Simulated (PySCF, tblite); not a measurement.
**C5H11B2F: geometry, infrared bands and NMR shifts**

Wanted: the infrared bands and NMR shifts of C5H11B2F (`C=C(F)BCB(C)C`), by calculation.

Computed with tblite 0.8.0 and PySCF 2.14.0, with density-fitted response routines of our own, on a single molecule in the gas phase. Atoms count from 0, in the outputs and in this text.

### Step 1. The molecule as given

19 atoms, charge 0, multiplicity 1; geometry from: force field or distance geometry start.

Bonds of the start (Å): C0–C1 1.35, C1–F2 1.35, C1–B3 1.57, B3–C4 1.58, C4–B5 1.59, B5–C6 1.59, B5–C7 1.60, C0–H8 1.09, C0–H9 1.08, B3–H10 1.19, C4–H11 1.11, C4–H12 1.11, C6–H13 1.11, C6–H14 1.11, C6–H15 1.11, C7–H16 1.10, C7–H17 1.11, C7–H18 1.12.

### Step 2. Optimising the geometry with GFN2-xTB

Job settings and geometry (Å):

```
{"job": {"kind": "relax", "xc": "GFN2-xTB", "basis": "xTB"}, "charge": 0, "multiplicity": 1}
C      3.199600    -0.708700     0.750900
C      2.125900    -0.090500     0.208300
F      1.985800     1.241200     0.387600
B      1.058900    -0.893600    -0.611100
C     -0.211900    -0.178700    -1.227700
B     -1.235600     0.283800    -0.099300
C     -1.981800    -0.791500     0.799100
C     -1.524700     1.837600     0.118300
H      3.350400    -1.778500     0.638800
H      3.916700    -0.134000     1.318900
H      1.204600    -2.062000    -0.785000
H      0.124800     0.697400    -1.822600
H     -0.736600    -0.878900    -1.907400
H     -1.675900    -1.821800     0.506000
H     -1.727100    -0.621700     1.871100
H     -3.081400    -0.686300     0.681600
H     -0.590200     2.363600     0.380600
H     -1.942900     2.255000    -0.823700
H     -2.268500     1.976700     0.937700
```

On the command line:

```bash
> OMP_NUM_THREADS=1 python probes_run.py task.json out
```

One launch serves the whole session: the jobs run in the order shown.

The log of the run:

```text
step      E/eV     max force
  0    -638.15449    1.612
  1    -638.24572    0.740
  2    -638.30021    0.524
  3    -638.31440    0.265
  4    -638.31953    0.117
  5    -638.32102    0.119
  6    -638.32438    0.125
  7    -638.32637    0.135
  8    -638.32766    0.072
  9    -638.32833    0.066
 10    -638.32911    0.073
 11    -638.33005    0.110
 12    -638.33106    0.106
 13    -638.33198    0.071
 14    -638.33301    0.088
 15    -638.33444    0.114
 16    -638.33620    0.157
 17    -638.33762    0.119
 18    -638.33837    0.052
 19    -638.33878    0.056
 20    -638.33912    0.059
 21    -638.33947    0.063
 22    -638.33979    0.044
 23    -638.34011    0.068
 24    -638.34050    0.067
 25    -638.34093    0.060
 26    -638.34130    0.040
 27    -638.34159    0.046
 28    -638.34185    0.046
 29    -638.34214    0.054
 30    -638.34250    0.052
 31    -638.34288    0.046
 32    -638.34323    0.055
 33    -638.34353    0.039
 34    -638.34377    0.036
 35    -638.34401    0.035
 36    -638.34431    0.063
 37    -638.34468    0.070
 38    -638.34509    0.054
 39    -638.34548    0.045
 40    -638.34589    0.049
 41    -638.34641    0.085
 42    -638.34708    0.094
 43    -638.34781    0.072
 44    -638.34851    0.079
 45    -638.34918    0.070
 46    -638.34990    0.086
 47    -638.35056    0.074
 48    -638.35101    0.039
 49    -638.35130    0.041
 50    -638.35156    0.043
 51    -638.35194    0.061
 52    -638.35242    0.058
 53    -638.35287    0.051
 54    -638.35320    0.055
 55    -638.35359    0.052
 56    -638.35411    0.060
 57    -638.35502    0.060
 58    -638.35595    0.061
 59    -638.35694    0.066
 60    -638.35769    0.060
 61    -638.35843    0.073
 62    -638.35898    0.076
 63    -638.35960    0.084
 64    -638.36007    0.063
 65    -638.36058    0.042
 66    -638.36077    0.042
 67    -638.36113    0.043
 68    -638.36141    0.045
 69    -638.36182    0.047
 70    -638.36225    0.053
 71    -638.36268    0.044
 72    -638.36305    0.043
 73    -638.36337    0.052
 74    -638.36366    0.043
 75    -638.36399    0.047
 76    -638.36442    0.047
 77    -638.36490    0.060
 78    -638.36531    0.038
 79    -638.36555    0.039
 80    -638.36570    0.030
 81    -638.36580    0.025
 82    -638.36593    0.021
 83    -638.36603    0.023
 84    -638.36611    0.021
 85    -638.36619    0.019
 86    -638.36629    0.023
 87    -638.36642    0.026
 88    -638.36653    0.020
 89    -638.36660    0.017
 90    -638.36664    0.016
 91    -638.36670    0.021
 92    -638.36676    0.020
 93    -638.36681    0.016
 94    -638.36685    0.017
 95    -638.36690    0.018
 96    -638.36695    0.026
 97    -638.36702    0.025
 98    -638.36708    0.020
 99    -638.36714    0.023
100    -638.36721    0.027
101    -638.36735    0.046
102    -638.36756    0.063
103    -638.36783    0.070
104    -638.36811    0.064
105    -638.36842    0.055
106    -638.36876    0.053
107    -638.36915    0.056
108    -638.36945    0.043
109    -638.36976    0.039
110    -638.36991    0.029
111    -638.37004    0.025
112    -638.37014    0.021
113    -638.37031    0.022
114    -638.37040    0.023
115    -638.37049    0.021
116    -638.37056    0.019
117    -638.37062    0.014
118    -638.37064    0.010
119    -638.37067    0.011
120    -638.37068    0.009
```

Step by step: (not every step is listed)

```tsv
step	energy from step 0 (eV)	largest force (eV/Å)
0	0.0000	1.6122
1	-0.0912	0.7399
2	-0.1457	0.5244
3	-0.1599	0.2654
4	-0.1650	0.1171
5	-0.1665	0.1190
6	-0.1699	0.1253
7	-0.1719	0.1354
8	-0.1732	0.0725
18	-0.1839	0.0521
28	-0.1874	0.0455
38	-0.1906	0.0540
48	-0.1965	0.0392
58	-0.2015	0.0612
68	-0.2069	0.0452
78	-0.2108	0.0385
88	-0.2120	0.0196
98	-0.2126	0.0202
108	-0.2150	0.0434
115	-0.2160	0.0210
116	-0.2161	0.0187
117	-0.2161	0.0142
118	-0.2161	0.0105
119	-0.2162	0.0112
120	-0.2162	0.0092
```

Close pairs (by a distance rule), those that changed most:

```tsv
bond	before (Å)	after (Å)	change (Å)
C7–H18	1.115	1.088	-0.027
C6–H13	1.114	1.087	-0.027
C6–H14	1.115	1.091	-0.024
B3–C4	1.583	1.560	-0.023
C6–H15	1.111	1.089	-0.022
C4–H11	1.111	1.089	-0.022
B5–C7	1.595	1.574	-0.021
C7–H17	1.112	1.091	-0.021
```

The next job starts from the end point, and lists it.

### Step 3. Harmonic vibrations with GFN2-xTB

Job settings and geometry (Å):

```
{"job": {"kind": "ir", "xc": "GFN2-xTB", "basis": "xTB"}, "charge": 0, "multiplicity": 1}
C      3.294810    -0.449377     0.705590
C      2.189118    -0.032181     0.090734
F      2.118828     1.311157    -0.162975
B      0.996254    -0.912418    -0.380627
C     -0.184486    -0.274624    -1.176198
B     -1.272051     0.198134    -0.114224
C     -2.274160    -0.843123     0.515148
C     -1.323789     1.712654     0.311445
H      3.422613    -1.489669     0.937192
H      4.089376     0.224651     0.982694
H      1.015234    -2.046376    -0.091955
H      0.149331     0.586063    -1.754357
H     -0.641123    -1.004692    -1.843505
H     -2.328091    -1.792659    -0.011467
H     -1.951925    -1.062714     1.534210
H     -3.284463    -0.446334     0.600723
H     -0.331588     2.146556     0.414694
H     -1.820509     2.291961    -0.468241
H     -1.873184     1.892241     1.233268
```

The log of the run:

```text
mode    cm-1     km/mol
  1      33.4      1.52
  2      47.8      0.85
  3      60.7      1.22
  4      69.4      0.56
  5     111.3      2.10
  6     157.2      0.04
  7     167.2      1.48
  8     294.4      0.70
  9     314.0      0.11
 10     341.8      1.12
 11     393.9      0.90
 12     408.5      4.10
 13     493.3      8.46
 14     664.2      8.60
 15     710.6     11.95
 16     714.1      2.54
 17     729.0     18.10
 18     756.7     12.32
 19     849.2     90.54
 20     856.5     20.22
 21     866.1     10.07
 22     878.4     15.16
 23     898.8     47.55
 24     921.7     19.73
 25     947.6      2.92
 26    1037.7    195.70
 27    1085.6    318.29
 28    1126.1    203.80
 29    1144.7    166.96
 30    1184.5    106.64
 31    1231.0    210.95
 32    1368.9     11.01
 33    1385.0     43.36
 34    1391.3     19.19
 35    1466.8      1.78
 36    1484.2      1.36
 37    1485.9      0.41
 38    1490.3      2.41
 39    1495.9      0.17
 40    1634.6     32.19
 41    2642.7    121.20
 42    2990.6      2.63
 43    2991.4     10.13
 44    2994.2     56.65
 45    3001.6     29.49
 46    3020.9     15.36
 47    3028.9     57.10
 48    3038.2     11.03
 49    3038.8     47.13
 50    3102.4     10.88
 51    3163.9     14.91
```

The strongest bands and the atoms that carry them (share of the mass-weighted mode):

```tsv
cm⁻¹	km/mol	atoms
849	90.5	B5 16 %, H14 15 %, H13 13 %, H17 12 %
1038	195.7	H12 29 %, C4 24 %, B3 21 %, H11 13 %
1086	318.3	H11 48 %, H12 17 %, C4 13 %
1126	203.8	B3 24 %, H10 24 %, C1 16 %
1145	167.0	B5 54 %
1184	106.6	B5 54 %, H11 15 %
1231	210.9	C1 40 %, B3 28 %
2643	121.2	H10 92 %
```

### Step 4. Nuclear shieldings: PBE0/pcSseg-1

Same as in step 3 but for these lines:

```diff
@@ -1,2 +1,2 @@
-{"job": {"kind": "ir", "xc": "GFN2-xTB", "basis": "xTB"}, "charge": 0, "multiplicity": 1}
+{"job": {"kind": "nmr", "xc": "PBE0", "basis": "pcSseg-1"}, "charge": 0, "multiplicity": 1}
 C      3.294810    -0.449377     0.705590
```

Level: GIAO PBE0/pcSseg-1 NMR shielding, non-relativistic, gas phase.

The log of the run:

```text
coarse grid: 15512 points
cycle   1  E = -346.0936424421  dE =  6.384e-01  |g| = 6.392e-01  |ddm| = 3.703e+00
cycle   2  E = -346.0685374459  dE =  2.510e-02  |g| = 7.560e-01  |ddm| = 1.037e+00
cycle   3  E = -346.1855738974  dE = -1.170e-01  |g| = 1.000e-01  |ddm| = 5.854e-01
cycle   4  E = -346.1873279289  dE = -1.754e-03  |g| = 3.061e-02  |ddm| = 8.244e-02
cycle   5  E = -346.1874989445  dE = -1.710e-04  |g| = 7.188e-03  |ddm| = 2.489e-02
cycle   6  E = -346.1875102031  dE = -1.126e-05  |g| = 2.763e-03  |ddm| = 8.750e-03
cycle   7  E = -346.1875119327  dE = -1.730e-06  |g| = 8.889e-04  |ddm| = 2.755e-03
final grid: 149152 points
cycle   8  E = -346.2363596721  dE = -4.928e-05  |g| = 9.986e-03  |ddm| = 2.978e-02
cycle   9  E = -346.2363516070  dE =  8.065e-06  |g| = 1.202e-02  |ddm| = 1.700e-02
cycle  10  E = -346.2363841003  dE = -3.249e-05  |g| = 1.433e-03  |ddm| = 9.014e-03
cycle  11  E = -346.2363844455  dE = -3.452e-07  |g| = 2.217e-04  |ddm| = 9.582e-04
cycle  12  E = -346.2363844537  dE = -8.183e-09  |g| = 1.168e-04  |ddm| = 2.447e-04
cycle  13  E = -346.2363844572  dE = -3.471e-09  |g| = 2.953e-05  |ddm| = 1.137e-04
cycle  14  E = -346.2363844573  dE = -1.813e-10  |g| = 9.436e-06  |ddm| = 2.911e-05
converged SCF energy = -346.2363844573

GIAO shielding tensors (ppm)
atom      isotropic    diamagn.    paramagn.     s11        s22        s33       span
  0 C       56.826     255.445    -198.619    -49.543     67.415    152.606    202.149
  1 C       -2.240     254.428    -256.667   -114.023     36.288     71.016    185.038
  2 F      276.132     478.290    -202.158    152.414    277.976    398.007    245.592
  3 B       31.037     193.108    -162.071    -41.546     16.150    118.506    160.052
  4 C      133.485     257.699    -124.214     58.976    146.271    195.209    136.234
  5 B       12.012     189.257    -177.244    -47.628    -31.584    115.249    162.877
  6 C      167.882     252.873     -84.991    147.617    171.226    184.803     37.186
  7 C      170.025     253.799     -83.774    149.610    173.166    187.298     37.688
  8 H       26.033      30.388      -4.355     23.288     25.491     29.321      6.033
  9 H       25.506      28.726      -3.220     22.387     24.773     29.359      6.972
 10 H       24.929      32.356      -7.427     19.479     26.315     28.993      9.514
 11 H       28.383      33.966      -5.583     26.457     28.202     30.489      4.032
 12 H       28.807      32.281      -3.474     26.145     27.946     32.331      6.186
 13 H       30.436      31.583      -1.147     26.725     29.640     34.942      8.217
 14 H       31.234      31.462      -0.228     28.116     29.533     36.052      7.935
 15 H       30.491      29.608       0.883     26.673     29.517     35.283      8.609
 16 H       30.204      33.264      -3.061     25.515     29.517     35.580     10.065
 17 H       31.020      30.190       0.829     27.187     29.404     36.468      9.281
 18 H       30.845      31.515      -0.670     27.188     29.758     35.589      8.401
```

Run time: 61 s. Hardware: 1 thread of Arm Neoverse N1, shared host; peak memory 0.85 GiB.

The references, computed at this level on geometries of the same kind, shield at (ppm): 1H TMS 31.72, 13C TMS 186.9, 19F CFCl3 170.9, 11B BF3·OEt2 100.1. Their shielding less the atom's gives the shift. The references are single molecules in the gas phase, so shifts against H2O, NH3, PH3, H3PO4 or CFCl3 are not on the usual liquid scales and can be off by tens of ppm. Atoms listed in one row are averaged.

```tsv
atoms	environment	σ (ppm)	δ (ppm)	δ scaled to CDCl3
C1	fully substituted alkene carbon	-2.2	189.2	182.7
C0	terminal =CH2 carbon	56.8	130.1	125.1
C4	sp3 CH2 bonded to 2 B	133.5	53.4	50.2
C6, C7	methyl carbon bonded to B	169.0	18.0	15.6
H10	hydrogen on a boron bonded to 2 C	24.93	6.79	–
H9	hydrogen on a terminal =CH2 carbon	25.51	6.21	5.96
H8	hydrogen on a terminal =CH2 carbon	26.03	5.68	5.46
H11, H12	hydrogen on an sp3 CH2 bonded to 2 B	28.59	3.12	3.05
H13, H14, H15, H16, H17, H18	hydrogen on a methyl carbon bonded to B	30.70	1.01	1.06
F2	vinylic fluorine	276.1	-105.2	–
B5	boron bonded to 3 C	12.0	88.1	–
B3	boron bonded to 2 C, H	31.0	69.0	–
```

The scaled column applies a straight-line fit of computed shieldings to shifts measured in CDCl3, and one for carbons that bear F (root-mean-square error 0.16 ppm for H, 1.9 ppm for C).

The run also stored atomic charges by several schemes (e):

```tsv
atoms	Mulliken	IAO	Hirshfeld	ESP fit
C0	-0.16	-0.30	-0.09	-0.51
C1	0.03	0.17	0.02	0.17
F2	-0.31	-0.29	-0.09	-0.19
B3	0.29	0.13	0.15	0.33
C4	-0.60	-0.54	-0.21	-0.60
B5	0.36	0.36	0.22	0.73
C6, C7	-0.49	-0.58	-0.20	-0.72
```

Mayer bond orders: C0–C1 1.86, C1–F2 0.86, C1–B3 0.99, B3–C4 1.04, C4–B5 0.97, B5–C6 1.08, B5–C7 1.07.

### Step 5. Outcome

```
                                                               quantity                             value
                              strongest single infrared mode (GFN2-xTB)             1086 cm⁻¹, 318 km/mol
                                           zero-point energy (GFN2-xTB)                     93.9 kcal/mol
13C shifts against TMS (PBE0/pcSseg-1, means over atoms taken as alike)      189.2, 130.1, 53.4, 18.0 ppm
 1H shifts against TMS (PBE0/pcSseg-1, means over atoms taken as alike)  6.79, 6.21, 5.68, 3.12, 1.01 ppm
                               19F shifts against CFCl3 (PBE0/pcSseg-1)                        -105.2 ppm
                            11B shifts against BF3·OEt2 (PBE0/pcSseg-1)                    88.1, 69.0 ppm
```

**Reading.** The optimisation took 120 steps and gained 0.216 eV; among the close pairs (by a distance rule), C7–H18 changed most, from 1.115 to 1.088 Å. No mode is imaginary among the 51: a minimum at this level. The strongest single mode, at 1086 cm⁻¹, is spread over several atoms, H11, H12, C4 among them. Unscaled tight-binding wavenumbers are off by several per cent, some by more. Its intensities can rank the bands wrongly. At PBE0/pcSseg-1: Shielding is most anisotropic at F2 (span 246 ppm, paramagnetic term -202 ppm).
